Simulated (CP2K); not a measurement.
# GeNH2Cl (SMILES [NH2][Ge][Cl]): GFN1-xTB, part 2 of 2

CP2K 2026.2. Earlier steps stand in the parts before.

## (3) The distorted shape at the same level

File job.inp:

```
&GLOBAL
    PROJECT_NAME job
    RUN_TYPE ENERGY_FORCE
    PRINT_LEVEL MEDIUM
&END GLOBAL

&FORCE_EVAL
    METHOD QUICKSTEP
    &DFT
        CHARGE 0
        MULTIPLICITY 1
        &QS
            METHOD XTB
            EPS_DEFAULT 1.0E-10
            &XTB
                GFN_TYPE TBLITE
                &TBLITE
                    METHOD GFN1
                &END TBLITE
                CHECK_ATOMIC_CHARGES F
            &END XTB
        &END QS
        &POISSON
            PERIODIC NONE
            POISSON_SOLVER ANALYTIC
        &END POISSON
        &SCF
            SCF_GUESS ATOMIC
            EPS_SCF 1.0E-07
            MAX_SCF 150
            ADDED_MOS 2
            &DIAGONALIZATION
                ALGORITHM STANDARD
            &END DIAGONALIZATION
            &MIXING
                METHOD DIRECT_P_MIXING
                ALPHA 0.4
            &END MIXING
            &SMEAR ON
                METHOD FERMI_DIRAC
                ELECTRONIC_TEMPERATURE [K] 300
            &END SMEAR
        &END SCF
        # extra output
        &PRINT
            &MOMENTS
                PERIODIC F
                REFERENCE COM
                MAX_MOMENT 1
            &END MOMENTS
            &MO ON
                ENERGIES T
                OCCUPATION_NUMBERS T
                NDIGITS 6
                &EACH
                    QS_SCF 0
                &END EACH
                ADD_LAST NUMERIC
            &END MO
            &HIRSHFELD OFF
            &END HIRSHFELD
        &END PRINT
    &END DFT
    &SUBSYS
        # vacuum box
        &CELL
            ABC [angstrom] 13.3 12.3 11.9
            PERIODIC NONE
        &END CELL
        &COORD
            N      5.811675     6.471528     5.413770
            Ge     6.354704     4.999785     6.298138
            Cl     8.296484     5.541907     6.888242
            H      6.411044     7.300215     5.287614
            H      5.003516     6.699220     5.011758
        &END COORD
    &END SUBSYS
    &PRINT
        &FORCES ON
        &END FORCES
    &END PRINT
&END FORCE_EVAL
```

The run is started by

```
$ OMP_NUM_THREADS=1 cp2k.psmp -i job.inp > job.out 2>&1
```

The log of the run:

```text
CP2K| version string:                                       CP2K version 2026.2
 CP2K| Input file name                                                   job.inp

 GLOBAL| Basis set file name                                           BASIS_SET
 GLOBAL| Potential file name                                           POTENTIAL
 GLOBAL| Coordinate file name                                      __STD_INPUT__
 GLOBAL| Method name                                                        CP2K
 GLOBAL| Project name                                                        job
 GLOBAL| Run type                                                   ENERGY_FORCE
 GLOBAL| FFT library                                                       FFTW3
 GLOBAL| Diagonalization library                                       ScaLAPACK
 GLOBAL| Global print level                                               MEDIUM
 GLOBAL| Total number of message passing processes                             1
 GLOBAL| Number of threads for this process                                    1
 GLOBAL| CPU model name                                                  UNKNOWN

 CELL| Volume [angstrom^3]:                                          1946.721000
 CELL| Vector a [angstrom]:      13.300     0.000     0.000   |a| =    13.300000
 CELL| Vector b [angstrom]:       0.000    12.300     0.000   |b| =    12.300000
 CELL| Vector c [angstrom]:       0.000     0.000    11.900   |c| =    11.900000
 CELL| Angle (b,c), alpha [degree]:                                    90.000000
 CELL| Angle (a,c), beta  [degree]:                                    90.000000
 CELL| Angle (a,b), gamma [degree]:                                    90.000000
 CELL| Numerically orthorhombic:                                             YES
 CELL| Periodicity                                                          NONE

 GENERATE|  Preliminary Number of Bonds generated:                             0
 GENERATE|  Achieved consistency in connectivity generation.

                  #####   #####        #     #   #     #       #
                 #     # #     #      #    ##### #     #   # #####  ####
                 #     # #           #       #   ###   #       #   #    #
                 #     #  #####     #        #   #  #  #   #   #   ######
                 #   # #       #   #         #   #   # #   #   #   #
                 #    #  #     #  #          #   #  #  # # #   #    #   #
                  #### #  #####  #           #   ###   ##  #   #     ###

                                   GFN1-xTB
                                 Version 0.0

 xTB| Parameter file                                             xTB1_parameters
 xTB| Basis expansion STO-NG                                                   6
 xTB| Basis expansion STO-NG for Hydrogen                                      4
 xTB| Repulsive pair potential accuracy                               0.1000E-09
 xTB| Repulsive enhancement factor                                      0.000000
 xTB| Halogen interaction potential                                            T
 xTB| Halogen interaction potential cutoff radius                         20.000
 xTB| Nonbonded interactions                                                   F
 xTB| vdW potential type:                                              DFTD3(BJ)
 xTB| D3 Dispersion: Parameter                                         dftd3.dat
 xTB| Huckel constants ks kp kd                        1.850     2.250     2.000
 xTB| Huckel constants ksp k2sh                                  2.080     2.850
 xTB| Mataga-Nishimoto exponent                                            2.000
 xTB| Repulsion potential exponent                                         1.500
 xTB| Coordination number scaling kcn(s) kcn(p) kc     0.006    -0.003    -0.005
 xTB| Electronegativity scaling                                           -0.007
 xTB| Halogen potential scaling kxr kx2                          1.300     0.440
 xTB| SCC mixer:                                                       AUTO
 xTB| tblite accuracy:                                                 1.000E+00
 xTB| tblite SCC mixer damping:                                            0.400
 xTB| tblite SCC mixer iterations:                                           250
 xTB| tblite SCC mixer memory:                                               250
 xTB| tblite SCC mixer solver:                                         GVD
 xTB| tblite SCC mixer omega0:                                         1.000E-02
 xTB| tblite SCC mixer min weight:                                     1.000E+00
 xTB| tblite SCC mixer max weight:                                     1.000E+05
 xTB| tblite SCC mixer weight factor:                                  1.000E-02

 ATOMIC KIND INFORMATION

  1. Atomic kind: N                                     Number of atoms:       1

     Orbital Basis Set                                                 N _STO-6G

       Number of orbital shell sets:                                           2
       Number of orbital shells:                                               2
       Number of primitive Cartesian functions:                               12
       Number of Cartesian basis functions:                                    4
       Number of spherical basis functions:                                    4
       Norm type:                                                              3

     AE Potential information for                                       Nitrogen
       Gaussian exponent of the core charge distribution:               3.555556
       Electronic configuration (s p d ...):                       2   3   0   0

[... 111 lines left out ...]
 Number of orbital functions:                                                 26
 Number of independent orbital functions:                                     26

 SCF WAVEFUNCTION OPTIMIZATION

  Step     Update method      Time    Convergence         Total energy    Change
  ------------------------------------------------------------------------------
     1 TBLite/Diag 0.40E+00    0.0     1.35918257        -9.7550363835 -9.76E+00
     2 TBLite/Diag 0.40E+00    0.0     1.45946684        -9.6774603239  7.76E-02
     3 TBLite/Diag 0.40E+00    0.0     0.60452862       -10.1318366471 -4.54E-01
     4 TBLite/Diag 0.40E+00    0.0     0.05125277       -10.1790835262 -4.72E-02
     5 TBLite/Diag 0.40E+00    0.0     0.03087609       -10.1998442786 -2.08E-02
     6 TBLite/Diag 0.40E+00    0.0     0.01364239       -10.2065773845 -6.73E-03
     7 TBLite/Diag 0.40E+00    0.0     0.10619006       -10.2323364447 -2.58E-02
     8 TBLite/Diag 0.40E+00    0.0     0.00772964       -10.2320029850  3.33E-04
     9 TBLite/Diag 0.40E+00    0.0     0.03217044       -10.2321514789 -1.48E-04
    10 TBLite/Diag 0.40E+00    0.0     0.00467853       -10.2323175826 -1.66E-04
    11 TBLite/Diag 0.40E+00    0.0     0.00747028       -10.2324780523 -1.60E-04
    12 TBLite/Diag 0.40E+00    0.0     0.00286006       -10.2324946282 -1.66E-05
    13 TBLite/Diag 0.40E+00    0.0     0.00047040       -10.2324948530 -2.25E-07
    14 TBLite/Diag 0.40E+00    0.0     0.00007551       -10.2324948639 -1.10E-08
    15 TBLite/Diag 0.40E+00    0.0     0.00000569       -10.2324948640 -3.22E-11
    16 TBLite/Diag 0.40E+00    0.0     0.00000039       -10.2324948640 -9.40E-13
    17 TBLite/Diag 0.40E+00    0.0     0.00000036       -10.2324948640 -2.66E-13
    18 TBLite/Diag 0.40E+00    0.0     0.00000006       -10.2324948640 -1.24E-14

  *** SCF run converged in    18 steps ***

  Core Hamiltonian energy:                                    -10.32158607133961
  Repulsive potential energy:                                   0.06822315331338
  Electrostatic energy:                                         0.02230580547654
  Self-consistent dispersion energy:                            0.00000000000000
  Non-self consistent dispersion energy:                       -0.00143775141132
  Correction for halogen bonding:                               0.00000000000000
  Electronic entropic energy:                                  -0.00000000000000
  Fermi energy:                                                -0.29728274588849

  Total energy:                                               -10.23249486396101
  Total energy (extrapolated to T->0):                        -10.23249486396101

 MULLIKEN POPULATION ANALYSIS

  # Atom   Element   Kind        Atomic population                    Net charge
       1     N          1                 5.523775                     -0.523775
       2     Ge         2                 3.664433                      0.335567
       3     Cl         3                 7.201587                     -0.201587
       4     H          4                 0.811762                      0.188238
       5     H          4                 0.798442                      0.201558
 # Total charge                          18.000000                     -0.000000

 TB_DIPOLE| Dipole type                                             non-periodic
 TB_DIPOLE| Ref. Point [Bohr]      12.92112800      10.11610371      11.99643959
 TB_DIPOLE| Moment [a.u.]          -0.69683752      -0.19763743      -0.19888664
 TB_DIPOLE| Moment [Debye]         -1.77118415      -0.50234419      -0.50551937
 TB_DIPOLE| Derivative [a.u.]       0.00000000       0.00000000       0.00000000

 MO| EIGENVALUES AND OCCUPATION NUMBERS
 MO|
 MO|  Index      Eigenvalue [a.u.]        Eigenvalue [eV]             Occupation
 MO|      1              -0.879718             -23.938355               2.000000
 MO|      2              -0.729176             -19.841888               2.000000
 MO|      3              -0.553810             -15.069945               2.000000
[... 22 lines of this table left out ...]
 MO|     26               0.741756              20.184215               0.000000
 MO| Sum:                                                              18.000000
 MO| E(Fermi):           -0.297283 a.u.         -8.089475 eV
 MO| Band gap:            0.116920 a.u.          3.181567 eV

 ENERGY| Total FORCE_EVAL ( QS ) energy [hartree]            -10.232494863961008

 FORCES| Atomic forces [hartree/bohr]
 FORCES|   Atom     x               y               z               |f|
 FORCES|      1  8.57097147E-02  1.46183621E-02  2.65058426E-02   9.08978074E-02
 FORCES|      2 -2.83627506E-02 -1.60900777E-02 -4.57016300E-03   3.29275357E-02
 FORCES|      3  2.08830870E-02  1.06704437E-02  3.87835143E-03   2.37697981E-02
 FORCES|      4 -4.70191771E-03 -1.67098154E-02  5.57268648E-03   1.82313136E-02
 FORCES|      5 -7.35281335E-02  7.51108736E-03 -3.13867175E-02   8.02989968E-02
 FORCES| Sum     2.77555756E-17  5.11743425E-17 -4.16333634E-17
 FORCES| Total atomic force                                       7.15717980E-17

 MEMORY| Estimated peak process memory [MiB]                                 143

 -------------------------------------------------------------------------------
 ----                             MULTIGRID INFO                            ----
 -------------------------------------------------------------------------------
 total grid count     :          3080              cutoff [a.u.]            1.00

 -------------------------------------------------------------------------------
 -                                                                             -
 -                                T I M I N G                                  -
 -                                                                             -
 -------------------------------------------------------------------------------
 SUBROUTINE                       CALLS  ASD         SELF TIME        TOTAL TIME
                                MAXIMUM       AVERAGE  MAXIMUM  AVERAGE  MAXIMUM
 CP2K                                 1  1.0    0.004    0.004    0.052    0.052
 qs_forces                            1  2.0    0.000    0.000    0.040    0.040
 qs_energies                          1  3.0    0.000    0.000    0.037    0.037
 scf_env_do_scf                       1  4.0    0.000    0.000    0.032    0.032
 scf_env_do_scf_inner_loop           18  5.0    0.002    0.002    0.032    0.032
 qs_scf_new_mos                      18  6.0    0.000    0.000    0.026    0.026
 cp_dbcsr_plus_fm_fm_t               20  7.9    0.000    0.000    0.016    0.016
 calculate_dm_sparse                 19  7.0    0.000    0.000    0.016    0.016
 dbcsr_multiply_generic              20  8.9    0.001    0.001    0.012    0.012
 qs_init_subsys                       1  2.0    0.002    0.002    0.007    0.007
 make_m2s                            40  9.9    0.000    0.000    0.006    0.006
 copy_dbcsr_to_fm                    37  7.4    0.000    0.000    0.005    0.005
 dbcsr_complete_redistribute         77  9.2    0.002    0.002    0.005    0.005
 qs_diis_b_step                      17  7.0    0.000    0.000    0.004    0.004
 eigensolver                         19  7.0    0.001    0.001    0.004    0.004
 -------------------------------------------------------------------------------

 -------------------------------------------------------------------------------
```

Run time: 0.44 s. Hardware: 1 thread of Arm Neoverse N1, shared host; peak memory 0.14 GiB.

## (4) What came out

What follows sums up all 2 parts.

At GFN1-xTB:

| quantity | value |
| --- | --- |
| first shape: total energy | -10.24210 Eh |
| first shape: dipole moment (from atomic charges alone) | 2.40 D |
| first shape: HOMO energy | -10.59 eV |
| first shape: LUMO energy | -7.33 eV |
| first shape: HOMO–LUMO gap | 3.25 eV |
| first shape: largest force on an atom | 0.411 eV/Å |
| distorted shape: total energy | -10.23249 Eh |
| distorted shape: dipole moment (from atomic charges alone) | 1.91 D |
| distorted shape: HOMO energy | -10.38 eV |
| distorted shape: LUMO energy | -7.19 eV |
| distorted shape: HOMO–LUMO gap | 3.18 eV |
| distorted shape: largest force on an atom | 4.674 eV/Å |
| energy change with the atoms displaced | 0.261 eV |

What this shows: With the atoms displaced the energy rises by 0.26 eV (6.0 kcal/mol). The first shape isn't relaxed at this level, so the change isn't measured from a minimum. The largest force (first shape) is 0.41 eV/Å: the shape isn't a stationary point for this species at this level. The dipole (first shape) comes from point charges on the atoms alone, without atomic dipoles, so it is partial. The dipole (distorted shape) comes from point charges on the atoms alone, without atomic dipoles, so it is partial.
